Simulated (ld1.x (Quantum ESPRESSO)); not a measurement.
# A PAW potential for neodymium, from input to tests

Task: generate the file, and judge it by its errors in other configurations, its logarithmic derivatives, its ghosts and its cutoff.

Program: ld1.x (Quantum ESPRESSO) 7.5. Reference atom: PBE, scalar-relativistic, spherical and spin-unpolarised. All values are calculated.

## 1. The design

The settings as typed:

```json
{"element": "neodymium (Nd, Z = 60)", "type": "PAW", "frozen core": "[Kr] 4d10", "valence charge": "14", "reference configuration": "4f4 5s2 5p6 5d0 6s1 6p1", "partial waves": "5s (bound): rcut 1.90, rcutus 2.25 bohr; 6s (bound): rcut 1.90, rcutus 2.25 bohr; 5p (bound): rcut 2.25, rcutus 2.45 bohr; 6p (bound): rcut 2.25, rcutus 2.45 bohr; 5d (bound, empty): rcut 2.50, rcutus 3.40 bohr; 5d channel at 0.95 Ry: rcut 2.50, rcutus 3.40 bohr; 4f (bound): rcut 1.65, rcutus 1.95 bohr; 4f channel at 0.15 Ry: rcut 1.65, rcutus 1.95 bohr", "local potential": "all-electron potential smoothed inside 1.60 bohr (lloc = -2)", "core correction": "Bessel-smoothed model core, default radius (core density twice the valence density)", "augmentation charge": "PSQ, inside the norm-conserving radii"}
```

An earlier all-electron run gives the scale for the radii.

All-electron outer shells of the reference configuration (PBE, scalar-relativistic, ld1.x):

```tsv
shell	level (eV)	outermost node (bohr)	outermost maximum (bohr)
4p	-227.14	0.32	0.59
4d	-117.85	0.29	0.62
5s	-41.70	0.72	1.32
5p	-23.31	0.77	1.50
6s	-4.16	1.77	3.74
4f	-2.93	–	0.67
5d	-2.83	0.88	2.18
6p	-1.78	2.12	4.98
```

## 2. Generating the potential

Nd.in

```
 &input
   title='Nd', zed=60., rel=1, dft='PBE', iswitch=3,
   config='[Xe] 4f4 5d0 6s1 6p1',
   nld=4, rlderiv=3.70, eminld=-5.0, emaxld=5.0, deld=0.02
 /
 &inputp
   pseudotype=3, lpaw=.true., tm=.true., lloc=-2, rcloc=1.60,
   nlcc=.true., new_core_ps=.true.,
   which_augfun='PSQ', rmatch_augfun_nc=.true.,
   file_pseudopw='Nd.UPF', file_wfcaegen='ae.wfc', file_wfcncgen='nc.wfc', file_beta='beta', file_chi='chi', file_wfcusgen='us.wfc'
 /
8
5S  1  0   2.00   0.00  1.90  2.25  0.0
6S  2  0   1.00   0.00  1.90  2.25  0.0
5P  2  1   6.00   0.00  2.25  2.45  0.0
6P  3  1   1.00   0.00  2.25  2.45  0.0
5D  3  2   0.00   0.00  2.50  3.40  0.0
5D  3  2   0.00   0.95  2.50  3.40  0.0
4F  4  3   4.00   0.00  1.65  1.95  0.0
4F  4  3   0.00   0.15  1.65  1.95  0.0
 &test
   configts(1)='4f4 5s2 5p6 5d0 6s1 6p1'
 /
```

Started as:

```console
$ ld1.x < Nd.in > Nd.out
```

What the program wrote to Nd.out (without the banner and most projector matrices):

```text
     Program LD1 v.7.5
     --------------------------- All-electron run ----------------------------

     Nd
     scalar relativistic calculation

     atomic number is 60.00
     dft =PBE   lsd =0 sic =0 latt =0  beta=0.20 tr2=1.0E-14
     Exchange-correlation= PBE
                           (   1   4   3   4   0   0   0)
     mesh =1257 r(mesh) = 100.04854 a.u. xmin = -7.00 dx = 0.01250
     1 Ry =  13.60569312 eV, c = 137.03599908

     n l     nl                  e(Ry)          e(Ha)          e(eV)
     1 0     1S 1( 2.00)     -3190.2064     -1595.1032    -43404.9689
     2 0     2S 1( 2.00)      -516.0648      -258.0324     -7021.4189
     2 1     2P 1( 6.00)      -461.3163      -230.6582     -6276.5285
     3 0     3S 1( 2.00)      -112.0286       -56.0143     -1524.2270
     3 1     3P 1( 6.00)       -94.7652       -47.3826     -1289.3457
     4 0     4S 1( 2.00)       -22.3472       -11.1736      -304.0498
     4 1     4P 1( 6.00)       -16.6945        -8.3472      -227.1399
     3 2     3D 1(10.00)       -70.8265       -35.4133      -963.6437
     5 0     5S 1( 2.00)        -3.0646        -1.5323       -41.6953
     5 1     5P 1( 6.00)        -1.7131        -0.8565       -23.3072
     4 2     4D 1(10.00)        -8.6618        -4.3309      -117.8497
     4 3     4F 1( 4.00)        -0.2155        -0.1078        -2.9326
     5 2     5D 1( 0.00)        -0.2081        -0.1041        -2.8319
     6 0     6S 1( 1.00)        -0.3061        -0.1530        -4.1646
     6 1     6P 1( 1.00)        -0.1308        -0.0654        -1.7798

     final scf error:  9.2E-15 reached in  39 iterations

     Etot =  -19247.805062 Ry,   -9623.902531 Ha, -261879.728970 eV

     Ekin =   20486.930464 Ry,   10243.465232 Ha,  278738.888922 eV
     Encl =  -46743.928600 Ry,  -23371.964300 Ha, -635983.547894 eV
     Eh   =    7453.384596 Ry,    3726.692298 Ha,  101408.463544 eV
     Exc  =    -444.191522 Ry,    -222.095761 Ha,   -6043.533542 eV

     normalization and overlap integrals

     s(1S/1S) =  1.000000  <r> =   0.0236  <r2> =    0.0008  r(max) =   0.0151
     s(2S/2S) =  1.000000  <r> =   0.1010  <r2> =    0.0120  r(max) =   0.0857
     s(2P/2P) =  1.000000  <r> =   0.0888  <r2> =    0.0096  r(max) =   0.0693
     s(3S/3S) =  1.000000  <r> =   0.2663  <r2> =    0.0810  r(max) =   0.2449
     s(3P/3P) =  1.000000  <r> =   0.2645  <r2> =    0.0811  r(max) =   0.2389
     s(4S/4S) =  1.000000  <r> =   0.6073  <r2> =    0.4161  r(max) =   0.5659
     s(4P/4P) =  1.000000  <r> =   0.6432  <r2> =    0.4703  r(max) =   0.5875
     s(3D/3D) =  1.000000  <r> =   0.2417  <r2> =    0.0688  r(max) =   0.1956
     s(5S/5S) =  1.000000  <r> =   1.4726  <r2> =    2.4389  r(max) =   1.3240
     s(5P/5P) =  1.000000  <r> =   1.7250  <r2> =    3.3803  r(max) =   1.5003
     s(4D/4D) =  1.000000  <r> =   0.7071  <r2> =    0.5803  r(max) =   0.6176
     s(4F/4F) =  1.000000  <r> =   1.1169  <r2> =    1.7694  r(max) =   0.6657
     s(5D/5D) =  1.000000  <r> =   3.1377  <r2> =   12.1227  r(max) =   2.1829
     s(6S/6S) =  1.000000  <r> =   4.3549  <r2> =   21.4859  r(max) =   3.7365
     s(6P/6P) =  1.000000  <r> =   5.8867  <r2> =   39.4753  r(max) =   4.9811

     ------------------------ End of All-electron run ------------------------

     --------------------- Generating PAW atomic setup --------------------

      Generating local potential from pseudized AE potential:
      Matching radius rcloc =   1.6000
      Enforcing V''(0)=0 (lloc=-2)

      Local pseudo, rcloc= 1.617 Estimated cut-off energy=    11.97 Ry

      Computing core charge for nlcc:

       r > 0.99 : true rho core
      Core charge pseudized with two Bessel functions
      Integrated core pseudo-charge :  23.52
      Wfc-us  5S rcutus= 2.238  Estimated cut-off energy=    10.86 Ry
      Wfc-us  6S rcutus= 2.238  Estimated cut-off energy=    21.55 Ry
      Wfc-us  5P rcutus= 2.474  Estimated cut-off energy=    13.73 Ry
      Wfc-us  6P rcutus= 2.474  Estimated cut-off energy=    24.41 Ry
      Wfc-us  5D rcutus= 3.423  Estimated cut-off energy=     9.80 Ry
      Wfc-us  5D rcutus= 3.423  Estimated cut-off energy=    18.11 Ry
      Wfc-us  4F rcutus= 1.926  Estimated cut-off energy=    42.92 Ry
      Wfc-us  4F rcutus= 1.926  Estimated cut-off energy=    55.02 Ry

     Required augmentation: PSQ   radius:    3.400000
      Problem with multipole  6  2:  6  2 l3=  4     -0.0000123

     Q pseudized with Bessel functions
     Expected ecutrho=     215.0153 due to l1=  3   l2=  3

     Estimated PAW energy = -536.793047 Ryd

     The PAW screened D coefficients
     6.92361     2.70772     0.00000     0.00000     0.00000     0.00000
     0.00000     0.00000
     2.70772     1.02593     0.00000     0.00000     0.00000     0.00000
     0.00000     0.00000
     0.00000     0.00000     1.20748     0.58100     0.00000     0.00000
     0.00000     0.00000
     0.00000     0.00000     0.58100     0.19527     0.00000     0.00000
     0.00000     0.00000
     0.00000     0.00000     0.00000     0.00000     0.01339     0.32097
     0.00000     0.00000
     0.00000     0.00000     0.00000     0.00000     0.32097     0.15693
     0.00000     0.00000
     0.00000     0.00000     0.00000     0.00000     0.00000     0.00000
    -1.05377    -0.52134
     0.00000     0.00000     0.00000     0.00000     0.00000     0.00000
    -0.52134    -0.26024

     The PAW descreened D coefficients (US)
     0.33785    -0.19272     0.00000     0.00000     0.00000     0.00000
     0.00000     0.00000
    -0.19272    -0.43694     0.00000     0.00000     0.00000     0.00000
     0.00000     0.00000
     0.00000     0.00000     0.78790     3.14805     0.00000     0.00000
     0.00000     0.00000
     0.00000     0.00000     3.14805    -0.21242     0.00000     0.00000
     0.00000     0.00000
     0.00000     0.00000     0.00000     0.00000     0.43193     0.47314
     0.00000     0.00000
     0.00000     0.00000     0.00000     0.00000     0.47314    -0.55284
     0.00000     0.00000
     0.00000     0.00000     0.00000     0.00000     0.00000     0.00000
     4.87732     2.85608
     0.00000     0.00000     0.00000     0.00000     0.00000     0.00000
     2.85608     1.66050

     ------------------- End of pseudopotential generation -------------------

     [... the all-electron block is printed once more ...]


     Computing logarithmic derivative in   3.71331
     Computing logarithmic derivative in   3.71331
     Computing the partial wave expansion
     R is outside the sphere for l=    0 j= 0.00
     R is outside the sphere for l=    0 j= 0.00
     R is outside the sphere for l=    1 j= 0.00
     R is outside the sphere for l=    1 j= 0.00
     R is outside the sphere for l=    2 j= 0.00
     R is outside the sphere for l=    2 j= 0.00
     R is outside the sphere for l=    3 j= 0.00
     R is outside the sphere for l=    3 j= 0.00

     ---------------------- Testing the pseudopotential ----------------------

     Nd
     scalar relativistic calculation

     atomic number is 60.00   valence charge is 14.00
     dft = SLA  PW   PBX  PBC   lsd =0 sic =0 latt =0  beta=0.20 tr2=1.0E-14
     mesh =1257 r(mesh) = 100.04854 xmin = -7.00 dx = 0.01250

     n l     nl             e AE (Ry)        e PS (Ry)    De AE-PS (Ry)
     4 3     4F   1( 4.00)       -0.21554       -0.21557        0.00003
     1 0     5S   1( 2.00)       -3.06455       -3.06457        0.00002
     2 1     5P   1( 6.00)       -1.71305       -1.71307        0.00002
     3 2     5D   1( 0.00)       -0.20814       -0.20815        0.00001
     2 0     6S   1( 1.00)       -0.30609       -0.30610        0.00001
     3 1     6P   1( 1.00)       -0.13081       -0.13082        0.00001

     eps = 9.6E-15  iter = 11

     Etot =  -19247.805062 Ry,   -9623.902531 Ha, -261879.728970 eV
     Etotps =  -536.793048 Ry,    -268.396524 Ha,   -7303.441478 eV

     Ekin =     221.007183 Ry,     110.503592 Ha,    3006.955915 eV
     Encl =    -413.695763 Ry,    -206.847881 Ha,   -5628.617597 eV
     Ehrt =     100.087019 Ry,      50.043509 Ha,    1361.753262 eV
     Ecxc =    -444.191487 Ry,    -222.095743 Ha,   -6043.533057 eV
     (Ecc =     -73.655105 Ry,     -36.827552 Ha,   -1002.128750 eV)

     ---------------------- End of pseudopotential test ----------------------
```

Run time: 3.5 s. Hardware: 1 thread of Intel Xeon Platinum 8488C, shared host. This counts the later configuration tests of the new file too.

Partial waves on a coarse radial grid (AE all-electron, PS pseudo):

| r (bohr) | 5d AE | 5d PS |
| --- | --- | --- |
| 0.170 | 0.1546 | 0.0008 |
| 0.340 | -0.0960 | 0.0066 |
| 0.510 | -0.2465 | 0.0214 |
| 0.680 | -0.1862 | 0.0482 |
| 0.850 | -0.0307 | 0.0883 |
| 1.020 | 0.1374 | 0.1407 |
| 1.190 | 0.2837 | 0.2032 |
| 1.360 | 0.3984 | 0.2718 |
| 1.530 | 0.4816 | 0.3416 |
| 1.700 | 0.5375 | 0.4077 |
| 1.870 | 0.5713 | 0.4653 |
| 2.040 | 0.5880 | 0.5108 |
| 2.210 | 0.5919 | 0.5424 |
| 2.380 | 0.5866 | 0.5592 |
| 2.550 | 0.5749 | 0.5626 |
| 2.720 | 0.5587 | 0.5550 |
| 2.890 | 0.5397 | 0.5395 |
| 3.060 | 0.5190 | 0.5194 |
| 3.230 | 0.4974 | 0.4975 |
| 3.400 | 0.4755 | 0.4755 |
| 3.570 | 0.4539 | 0.4539 |
| 3.740 | 0.4328 | 0.4328 |
| 3.910 | 0.4121 | 0.4121 |
| 4.080 | 0.3919 | 0.3919 |
| 4.250 | 0.3722 | 0.3722 |
| 4.420 | 0.3531 | 0.3531 |

## 3. Transferability test

Nd.test.in

```
 &input
   title='Nd', zed=60., rel=1, dft='PBE', iswitch=2,
   config='[Xe] 4f4 5d0 6s1 6p1'
 /
 &test
   file_pseudo='Nd.UPF', nconf=8,
   configts(1)='4f4 5s2 5p6 5d0 6s1 6p1',
   configts(2)='4f4 5s2 5p6 5d0 6s2 6p0',
   configts(3)='4f4 5s2 5p6 5d0 6s1 6p0',
   configts(4)='4f4 5s2 5p6 5d0 6s0 6p0',
   configts(5)='4f5 5s2 5p6 5d0 6s0 6p0',
   configts(6)='4f3 5s2 5p6 5d1 6s1 6p0',
   configts(7)='4f4 5s2 5p6 5d0.5 6s1.5 6p0',
   configts(8)='4f4 5s1 5p6 5d0 6s2 6p0'
 /
```

Started as:

```console
$ ld1.x < Nd.test.in > Nd.test.out
```

Nd.test.out, the pseudopotential blocks:

```text
     ---------------------- Testing the pseudopotential ----------------------

     Nd
     scalar relativistic calculation

     atomic number is 60.00   valence charge is 14.00
     dft =SLA  PW   PBX  PBC   lsd =0 sic =0 latt =0  beta=0.20 tr2=1.0E-14
     mesh =1257 r(mesh) = 100.04854 xmin = -7.00 dx = 0.01250

     n l     nl             e AE (Ry)        e PS (Ry)    De AE-PS (Ry)
     4 3     4F   1( 4.00)       -0.21554       -0.21557        0.00003
     1 0     5S   1( 2.00)       -3.06455       -3.06457        0.00002
     2 1     5P   1( 6.00)       -1.71305       -1.71307        0.00002
     3 2     5D   1( 0.00)       -0.20814       -0.20815        0.00001
     2 0     6S   1( 1.00)       -0.30609       -0.30610        0.00001
     3 1     6P   1( 1.00)       -0.13081       -0.13082        0.00001

     eps = 9.9E-15  iter = 11

     Etot =  -19247.805062 Ry,   -9623.902531 Ha, -261879.728970 eV
     Etotps =  -536.793048 Ry,    -268.396524 Ha,   -7303.441478 eV

     Ekin =     221.007183 Ry,     110.503592 Ha,    3006.955915 eV
     Encl =    -413.695763 Ry,    -206.847881 Ha,   -5628.617597 eV
     Ehrt =     100.087019 Ry,      50.043509 Ha,    1361.753262 eV
     Ecxc =    -444.191487 Ry,    -222.095743 Ha,   -6043.533057 eV
     (Ecc =     -73.655105 Ry,     -36.827552 Ha,   -1002.128750 eV)

     ---------------------- End of pseudopotential test ----------------------

     ---------------------- Testing the pseudopotential ----------------------

     Nd
     [...]
     n l     nl             e AE (Ry)        e PS (Ry)    De AE-PS (Ry)
     4 3     4F   1( 4.00)       -0.12871       -0.12856       -0.00015
     1 0     5S   1( 2.00)       -2.97396       -2.97378       -0.00018
     2 1     5P   1( 6.00)       -1.62347       -1.62336       -0.00011
     3 2     5D   1( 0.00)       -0.14092       -0.14096        0.00004
     2 0     6S   1( 2.00)       -0.25737       -0.25744        0.00007
     3 1     6P   1( 0.00)       -0.09054       -0.09057        0.00003

     eps = 4.3E-15  iter = 19

     Etot =  -19247.976098 Ry,   -9623.988049 Ha, -261882.056035 eV
     Etotps =  -536.964174 Ry,    -268.482087 Ha,   -7305.769769 eV
     dEtot_ae =      -0.171036 Ry
     dEtot_ps =      -0.171126 Ry,   Delta E=       0.000090 Ry

     [...]
     ---------------------- End of pseudopotential test ----------------------

     ---------------------- Testing the pseudopotential ----------------------

     Nd
     [...]
     n l     nl             e AE (Ry)        e PS (Ry)    De AE-PS (Ry)
     4 3     4F   1( 4.00)       -0.56207       -0.56160       -0.00048
     1 0     5S   1( 2.00)       -3.41257       -3.41237       -0.00020
     2 1     5P   1( 6.00)       -2.06109       -2.06096       -0.00014
     3 2     5D   1( 0.00)       -0.53759       -0.53757       -0.00002
     2 0     6S   1( 1.00)       -0.60255       -0.60254       -0.00002
     3 1     6P   1( 0.00)       -0.38499       -0.38498       -0.00001

     eps = 5.4E-15  iter = 16

     Etot =  -19247.549946 Ry,   -9623.774973 Ha, -261876.257938 eV
     Etotps =  -536.537832 Ry,    -268.268916 Ha,   -7299.969097 eV
     dEtot_ae =       0.255116 Ry
     dEtot_ps =       0.255215 Ry,   Delta E=      -0.000099 Ry

     [...]
     ---------------------- End of pseudopotential test ----------------------

     ---------------------- Testing the pseudopotential ----------------------

     Nd
     [...]
     n l     nl             e AE (Ry)        e PS (Ry)    De AE-PS (Ry)
     4 3     4F   1( 4.00)       -1.07123       -1.07395        0.00272
     1 0     5S   1( 2.00)       -3.92700       -3.92954        0.00253
     2 1     5P   1( 6.00)       -2.57111       -2.57313        0.00202
     3 2     5D   1( 0.00)       -0.99726       -0.99849        0.00123
     2 0     6S   1( 0.00)       -0.98448       -0.98495        0.00047
     3 1     6P   1( 0.00)       -0.70745       -0.70771        0.00026

     eps = 9.5E-15  iter = 28

     Etot =  -19246.757139 Ry,   -9623.378569 Ha, -261865.471244 eV
     Etotps =  -535.744678 Ry,    -267.872339 Ha,   -7289.177675 eV
     dEtot_ae =       1.047924 Ry
     dEtot_ps =       1.048370 Ry,   Delta E=      -0.000447 Ry

     [...]
     ---------------------- End of pseudopotential test ----------------------
```

4 tests gave no usable energy difference (4f5 5s2 5p6 5d0 6s0 6p0; 4f3 5s2 5p6 5d1 6s1 6p0; 4f4 5s2 5p6 5d0.5 6s1.5 6p0; 4f4 5s1 5p6 5d0 6s2 6p0); the test run stopped with "negative rho".

The tests as a table, with energies relative to 4f4 5s2 5p6 5d0 6s1 6p1.

```tsv
valence configuration	charge	ΔE all-electron (eV)	error AE − PS (meV)
4f4 5s2 5p6 5d0 6s2 6p0	0	-2.327	+1.2
4f4 5s2 5p6 5d0 6s1 6p0	+1	3.471	-1.3
4f4 5s2 5p6 5d0 6s0 6p0	+2	14.258	-6.1
```

## 4. Does it scatter like the atom?

Taken from the files of the generation run. The phase is arctan(r·u′/u) with u = r·R, unwrapped, with energies in Ry. A pole is an energy at which the radial function vanishes at the test radius. The pseudo phase is shifted by a multiple of π to meet the all-electron one at the reference energy. Levels narrower than the energy grid can be missing from the poles. Left out: d, where the overlap operator is not positive , so their phases aren't trusted. The last column is the largest difference on the grid between −1 and +1 Ry.

| channel | radius (bohr) | reference (Ry) | poles AE | poles PS | window around the reference with phases within 0.05 rad (Ry) | largest difference near zero (rad) |
| --- | --- | --- | --- | --- | --- | --- |
| s | 3.71 | -0.31 | -3.05, 0.97 | -3.05, 0.94, 3.78 | below 2.0 | 0.005 |
| p | 3.71 | -0.13 | -1.67, 1.81 | -1.67, 1.82 | below 3.6 | 0.001 |
| f | 3.71 | -0.22 | -0.20, 2.10 | -0.20, 2.11 | below 3.4 | 0.000 |

Phases (rad) along the scan:

| E (Ry) | s AE | s PS | f AE | f PS |
| --- | --- | --- | --- | --- |
| -5.00 | 1.441 | 1.441 | 1.454 | 1.454 |
| -4.48 | 1.432 | 1.432 | 1.448 | 1.448 |
| -3.96 | 1.421 | 1.421 | 1.441 | 1.441 |
| -3.44 | 1.403 | 1.403 | 1.433 | 1.433 |
| -2.92 | -1.728 | -1.728 | 1.422 | 1.422 |
| -2.40 | -1.767 | -1.767 | 1.409 | 1.409 |
| -1.88 | -1.806 | -1.807 | 1.391 | 1.391 |
| -1.36 | -1.875 | -1.875 | 1.367 | 1.367 |
| -0.84 | -2.047 | -2.048 | 1.326 | 1.326 |
| -0.32 | -3.028 | -3.028 | 1.184 | 1.184 |
| 0.20 | -4.425 | -4.426 | -1.963 | -1.963 |
| 0.72 | -4.659 | -4.663 | -2.512 | -2.512 |
| 1.24 | -4.759 | -4.767 | -4.243 | -4.243 |
| 1.76 | -4.841 | -4.867 | -4.618 | -4.617 |
| 2.28 | -4.961 | -5.100 | -4.750 | -4.748 |
| 2.80 | -5.335 | -7.155 | -4.866 | -4.861 |
| 3.32 | -7.091 | -7.735 | -5.132 | -5.096 |
| 3.84 | -7.607 | -7.866 | -6.998 | -6.764 |
| 4.36 | -7.734 | -7.992 | -7.640 | -7.603 |
| 4.88 | -7.794 | -8.575 | -7.765 | -7.745 |

## 5. Cutoff and ghost test in a Bessel basis

A separate test, outside the generator: the pseudo-atom's Hamiltonian at the reference potential is diagonalised in spherical Bessel functions j_l(qr) that vanish at 20 bohr, with q² up to the cutoff.

No cutoffs are read. The overlap operator is not positive in d (lowest eigenvalue -0.738), so the test is not defined there. The ghost test is not conclusive.

## 6. Summary of results

| quantity | value |
| --- | --- |
| cutoffs | not determined |
| bound ghosts | not determined |
| largest test error (AE − PS) | -6.1 meV, for 4f4 5s2 5p6 5d0 6s0 6p0 (4 tests unsolved) |
| largest phase difference near zero energy, channels read | 0.005 rad |
| lowest eigenvalue of the overlap (Bessel basis) | -0.738 (d) |
| density cutoff estimated by the generator | 215 Ry |

**Reading.** The overlap operator is not positive definite in d, so a plane-wave run would break down once the basis is large enough. The worst unpolarised test, 4f4 5s2 5p6 5d0 6s0 6p0, is off by 6.1 meV on 14.3 eV; by total energies transferability rates as good where solved. The test run broke off, so later configurations gave nothing; the verdict rests on few tests. No cutoffs are read. Ghosts could not be judged. Near zero energy the phases of the channels with partial waves that could be evaluated agree within 0.005 rad. These are tests on the free atom; a crystal test is still owed.
